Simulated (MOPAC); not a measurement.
# C3H9BO3 (trimethyl borate): PM7-

What is the adiabatic ionisation energy of C3H9BO3 (trimethyl borate) at PM7-? 

Program for the calculation: MOPAC 23.2.5.

2 further runs of the same task are left out: 2 set aside as unsound or not needed.

## (1) The system as given

The species is C3H9BO3 (16 atoms), meant as a singlet with charge 0. SMILES: `COB(OC)OC`. All atoms were displaced at random from a relaxed shape. The run starts from this shape.

Bond lengths: C1–O2 1.415 Å, O2–B3 1.359 Å, B3–O4 1.358 Å, O4–C5 1.420 Å, B3–O6 1.344 Å, O6–C7 1.397 Å, C1–H8 1.082 Å, C1–H9 1.098 Å, C1–H10 1.088 Å, C5–H11 1.083 Å, C5–H12 1.102 Å, C5–H13 1.111 Å, C7–H14 1.094 Å, C7–H15 1.100 Å, C7–H16 1.119 Å. Some angles: C1–O2–B3 123.2°, O2–B3–O4 119.2°, O2–B3–O6 119.5°, O4–B3–O6 121.2°, B3–O4–C5 121.9°, B3–O6–C7 122.9°, O2–C1–H8 109.9°, O2–C1–H9 111.0°, O2–C1–H10 108.1°, O4–C5–H11 111.4°.

## (2) A structure relaxation at PM7-

Contents of input.mop:

```
PM7- GNORM=0.01 DISP EF GRADIENTS CYCLES=300 MULLIK AUX(PRECISION=6) T=10M THREADS=1


C      1.343285    -1.983731    -0.367101
O      0.623265    -1.096753     0.467660
B     -0.011522     0.010763     0.002782
O      0.065741     0.314030    -1.319068
C     -0.601294     1.439515    -1.872185
O     -0.688201     0.795205     0.858780
C     -0.748256     0.545781     2.232492
H      0.738693    -2.853859    -0.587985
H      1.639769    -1.490004    -1.302083
H      2.246517    -2.283681     0.159342
H     -1.580230     1.172638    -2.252120
H      0.017781     1.845480    -2.688432
H     -0.713668     2.221610    -1.091465
H     -1.575260     1.125024     2.653383
H      0.201271     0.794474     2.728795
H     -0.956796    -0.535911     2.427263
```

Command:

```console
$ mopac input.mop
```

input.out:

```text
MOPAC v23.2.5
PM7- CALCULATION RESULTS
[...]
 *  GNORM      - EXIT WHEN GRADIENT NORM DROPS BELOW 0.010
[...]
           Empirical Formula: C3 H9 O3 B  =    16 atoms
      MOLECULAR POINT GROUP   :   C1
[...]
 CYCLE:     1 TIME:   0.012 TIME LEFT: 10.00M  GRAD.:   120.935 HEAT: -201.5199
[...]
 CYCLE:   141 TIME:   0.008 TIME LEFT:  9.99M  GRAD.:     0.030 HEAT: -208.7110
[...]
     SCF FIELD WAS ACHIEVED
[...]
                              SUM =       -208.71100 KCAL/MOL = FINAL HEAT OF FORMATION
          TOTAL ENERGY            =      -1435.58405 EV
          ELECTRONIC ENERGY       =      -5617.88638 EV
          CORE-CORE REPULSION     =       4182.30234 EV
          COSMO AREA              =        148.00 SQUARE ANGSTROMS
          COSMO VOLUME            =        134.50 CUBIC ANGSTROMS
          GRADIENT NORM           =          0.03043          =       0.00761 PER ATOM
          IONIZATION POTENTIAL    =         10.283267 EV
          HOMO LUMO ENERGIES (EV) =        -10.283  0.492
          NO. OF FILLED LEVELS    =         21
          MOLECULAR WEIGHT        =        103.9123         POINT GROUP:  C3h
[...]
                             CARTESIAN COORDINATES
   1    C        1.407025125    -1.901691047    -0.374770939
   2    O        0.680628753    -1.109612651     0.533854461
   3    B       -0.000231194     0.003253846     0.002070257
   4    O        0.069640211     0.278129509    -1.377935210
   5    C       -0.637674551     1.404997014    -1.836553960
   6    O       -0.751308026     0.840811964     0.850219924
   7    C       -0.774033679     0.502995759     2.216206839
   8    H        0.744912416    -2.339492864    -1.132498465
   9    H        2.200552075    -1.318590685    -0.859127946
  10    H        1.842823906    -2.691679268     0.253718048
  11    H       -1.713655664     1.297551909    -1.649461223
  12    H       -0.437686208     1.419853429    -2.917661377
  13    H       -0.263204825     2.323516954    -1.367020650
[...]
              NET ATOMIC CHARGES AND DIPOLE CONTRIBUTIONS
  ATOM NO.   TYPE          CHARGE      No. of ELECS.   s-Pop       p-Pop
    1          C          -0.152140        4.1521     1.07823     3.07391
    2          O          -0.407879        6.4079     1.81975     4.58812
    3          B           0.507494        2.4925     0.65406     1.83844
    4          O          -0.407933        6.4079     1.81972     4.58822
    5          C          -0.152120        4.1521     1.07823     3.07389
    6          O          -0.407860        6.4079     1.81978     4.58808
    7          C          -0.152164        4.1522     1.07823     3.07393
    8          H           0.128007        0.8720     0.87199
    9          H           0.128086        0.8719     0.87191
   10          H           0.134780        0.8652     0.86522
   11          H           0.127992        0.8720     0.87201
   12          H           0.134779        0.8652     0.86522
[...]
 DIPOLE           X         Y         Z       TOTAL
 POINT-CHG.    -0.006    -0.005    -0.002     0.008
 HYBRID         0.001     0.001     0.000     0.001
 SUM           -0.005    -0.004    -0.002     0.006
[...]
 * JOB ENDED NORMALLY *
[...]
```

Run time: 0.87 s. Hardware: 1 thread of Arm Neoverse N1, shared host.

Step by step:

| step | energy from the first frame kept (eV) | largest force (eV/Å) |
| --- | --- | --- |
| 0 | 0.0000 | 2.8433 |
| 6 | -0.2754 | 0.4283 |
| 12 | -0.2833 | 0.0696 |
| 18 | -0.2854 | 0.0425 |
| 24 | -0.2879 | 0.0296 |
| 30 | -0.2911 | 0.1055 |
| 36 | -0.3000 | 0.0476 |
| 42 | -0.3065 | 0.0359 |
| 48 | -0.3099 | 0.1078 |
| 54 | -0.3109 | 0.0212 |
| 60 | -0.3116 | 0.0081 |
| 66 | -0.3117 | 0.0088 |
| 72 | -0.3117 | 0.0028 |
| 78 | -0.3118 | 0.0050 |
| 84 | -0.3118 | 0.0022 |
| 90 | -0.3118 | 0.0038 |
| 96 | -0.3118 | 0.0022 |
| 102 | -0.3118 | 0.0083 |
| 108 | -0.3118 | 0.0195 |
| 114 | -0.3118 | 0.0017 |
| 120 | -0.3118 | 0.0025 |
| 126 | -0.3118 | 0.0023 |
| 132 | -0.3118 | 0.0008 |
| 138 | -0.3118 | 0.0006 |
| 140 | -0.3118 | 0.0006 |

After the run. Bond lengths: C1–O2 1.407 Å, O2–B3 1.409 Å, B3–O4 1.409 Å, O4–C5 1.407 Å, B3–O6 1.409 Å, O6–C7 1.407 Å, C1–H8 1.097 Å, C1–H9 1.097 Å, C1–H10 1.100 Å, C5–H11 1.097 Å, C5–H12 1.100 Å, C5–H13 1.097 Å, C7–H14 1.100 Å, C7–H15 1.097 Å, C7–H16 1.097 Å. Some angles: C1–O2–B3 116.8°, O2–B3–O4 120.0°, O2–B3–O6 120.0°, O4–B3–O6 120.0°, B3–O4–C5 116.8°, B3–O6–C7 116.8°, O2–C1–H8 111.0°, O2–C1–H9 111.0°, O2–C1–H10 103.9°, O4–C5–H11 111.0°.

## (3) The doublet cation: a geometry optimisation at PM7-

Contents of c3h9bo3.mop:

```
CHARGE=1 GNORM=0.05 DISP CYCLES=300 PM7- AUX(PRECISION=6) THREADS=1


C 1.407025 1 -1.901691 1 -0.374771 1
O 0.680629 1 -1.109613 1 0.533854 1
B -0.000231 1 0.003254 1 0.002070 1
O 0.069640 1 0.278130 1 -1.377935 1
C -0.637675 1 1.404997 1 -1.836554 1
O -0.751308 1 0.840812 1 0.850220 1
C -0.774034 1 0.502996 1 2.216207 1
H 0.744912 1 -2.339493 1 -1.132498 1
H 2.200552 1 -1.318591 1 -0.859128 1
H 1.842824 1 -2.691679 1 0.253718 1
H -1.713656 1 1.297552 1 -1.649461 1
H -0.437686 1 1.419853 1 -2.917661 1
H -0.263205 1 2.323517 1 -1.367021 1
H -1.415260 1 1.273669 1 2.667788 1
H 0.233856 1 0.544368 1 2.648369 1
H -1.209368 1 -0.492617 1 2.369531 1
```

Command:

```console
$ mopac c3h9bo3.mop
```

c3h9bo3.out, cut to the lines that bear on the results:

```text
MOPAC v23.2.5
PM7- CALCULATION RESULTS
[...]
 *  GNORM      - EXIT WHEN GRADIENT NORM DROPS BELOW 0.050
[...]
           Empirical Formula: C3 H9 O3 B  =    16 atoms
      MOLECULAR POINT GROUP   :   C3h
[...]
 CYCLE:     1 TIME:   0.027 TIME LEFT:  2.00D  GRAD.:   131.734 HEAT:  16.78795
[...]
 CYCLE:   134 TIME:   0.004 TIME LEFT:  2.00D  GRAD.:     0.079 HEAT:  6.726326
[...]
     SCF FIELD WAS ACHIEVED
[...]
                              SUM =          6.72633 KCAL/MOL = FINAL HEAT OF FORMATION
          TOTAL ENERGY            =      -1426.24180 EV
          ELECTRONIC ENERGY       =      -5562.54677 EV
          CORE-CORE REPULSION     =       4136.30497 EV
          COSMO AREA              =        149.92 SQUARE ANGSTROMS
          COSMO VOLUME            =        135.02 CUBIC ANGSTROMS
          GRADIENT NORM           =          0.07864          =       0.01966 PER ATOM
          IONIZATION POTENTIAL    =         15.157911 EV
          ALPHA SOMO LUMO (EV)    =        -15.291 -4.847
          BETA  SOMO LUMO (EV)    =        -15.158 -8.155
          NO. OF ALPHA ELECTRONS  =         21
          NO. OF BETA  ELECTRONS  =         20
          MOLECULAR WEIGHT        =        103.9123         POINT GROUP:  C1
[...]
                             CARTESIAN COORDINATES
[...]
              NET ATOMIC CHARGES AND DIPOLE CONTRIBUTIONS
  ATOM NO.   TYPE          CHARGE      No. of ELECS.   s-Pop       p-Pop
    1          C          -0.118546        4.1185     1.09386     3.02469
    2          O          -0.423331        6.4233     1.79210     4.63123
    3          B           0.615071        2.3849     0.63567     1.74926
    4          O          -0.375800        6.3758     1.76971     4.60609
    5          C          -0.143961        4.1440     1.09260     3.05136
    6          O           0.042852        5.9571     1.87098     4.08617
    7          C          -0.274029        4.2740     1.11094     3.16309
    8          H           0.152104        0.8479     0.84790
    9          H           0.153580        0.8464     0.84642
   10          H           0.168436        0.8316     0.83156
   11          H           0.149361        0.8506     0.85064
   12          H           0.182928        0.8171     0.81707
[...]
                    (S**2)  =    0.757922
[...]
 * JOB ENDED NORMALLY *
[...]
```

It took 1.4 s on 1 thread of Arm Neoverse N1, shared host.

Steps, from the record of the run:

```csv
step,energy from the first frame kept (eV),largest force (eV/Å)
0,0.0000,3.9288
6,-0.3439,0.6563
12,-0.3756,0.3060
18,-0.3963,0.0888
24,-0.4095,0.0637
30,-0.4109,0.0049
36,-0.4109,0.0056
42,-0.4109,0.0062
48,-0.4110,0.0038
54,-0.4134,0.2622
60,-0.4185,0.0446
66,-0.4210,0.0306
72,-0.4242,0.0422
78,-0.4253,0.0176
84,-0.4282,0.0933
90,-0.4316,0.0779
96,-0.4340,0.1340
102,-0.4355,0.0110
108,-0.4359,0.0135
114,-0.4362,0.0375
120,-0.4363,0.0270
126,-0.4363,0.0079
132,-0.4363,0.0013
133,-0.4363,0.0023
```

After the run. Bond lengths: C1–O2 1.418 Å, O2–B3 1.362 Å, B3–O4 1.344 Å, O4–C5 1.409 Å, B3–O6 1.555 Å, O6–C7 1.346 Å, C1–H8 1.099 Å, C1–H9 1.099 Å, C1–H10 1.104 Å, C5–H11 1.099 Å, C5–H12 1.108 Å, C5–H13 1.097 Å, C7–H14 1.135 Å, C7–H15 1.138 Å, C7–H16 1.105 Å. Some angles: C1–O2–B3 122.3°, O2–B3–O4 128.8°, O2–B3–O6 112.9°, O4–B3–O6 118.3°, B3–O4–C5 126.7°, B3–O6–C7 117.2°, O2–C1–H8 110.6°, O2–C1–H9 110.0°, O2–C1–H10 103.4°, O4–C5–H11 110.0°.

## (4) Summary of results

At PM7-:

```
                                                               quantity            value
                                   run 1, PM7-: total energy at the end     -52.75674 Eh
                                             run 1, PM7-: dipole moment           0.01 D
                                               run 1, PM7-: HOMO energy        -10.28 eV
                                               run 1, PM7-: LUMO energy          0.49 eV
                                             run 1, PM7-: HOMO–LUMO gap         10.77 eV
                                         run 1, PM7-: heat of formation  -208.7 kcal/mol
                                doublet cation: total energy at the end     -52.41342 Eh
                             doublet cation: HOMO energy (over α and β)        -15.16 eV
                             doublet cation: LUMO energy (over α and β)         -8.15 eV
                                      doublet cation: heat of formation     6.7 kcal/mol
                                                   doublet cation: ⟨S²⟩            0.758
adiabatic ionisation energy (to the doublet cation, no zero-point term)         9.342 eV
```

The adiabatic ionisation energy (to the doublet cation, no zero-point term) is 9.34 eV (215 kcal/mol). The optimisation (run 1, PM7-) took 140 steps and changed the energy by -0.312 eV. Mulliken charges (run 1, PM7-) run from -0.45 on O4 to +0.62 on B3. The optimisation (doublet cation) took 133 steps and changed the energy by -0.436 eV.
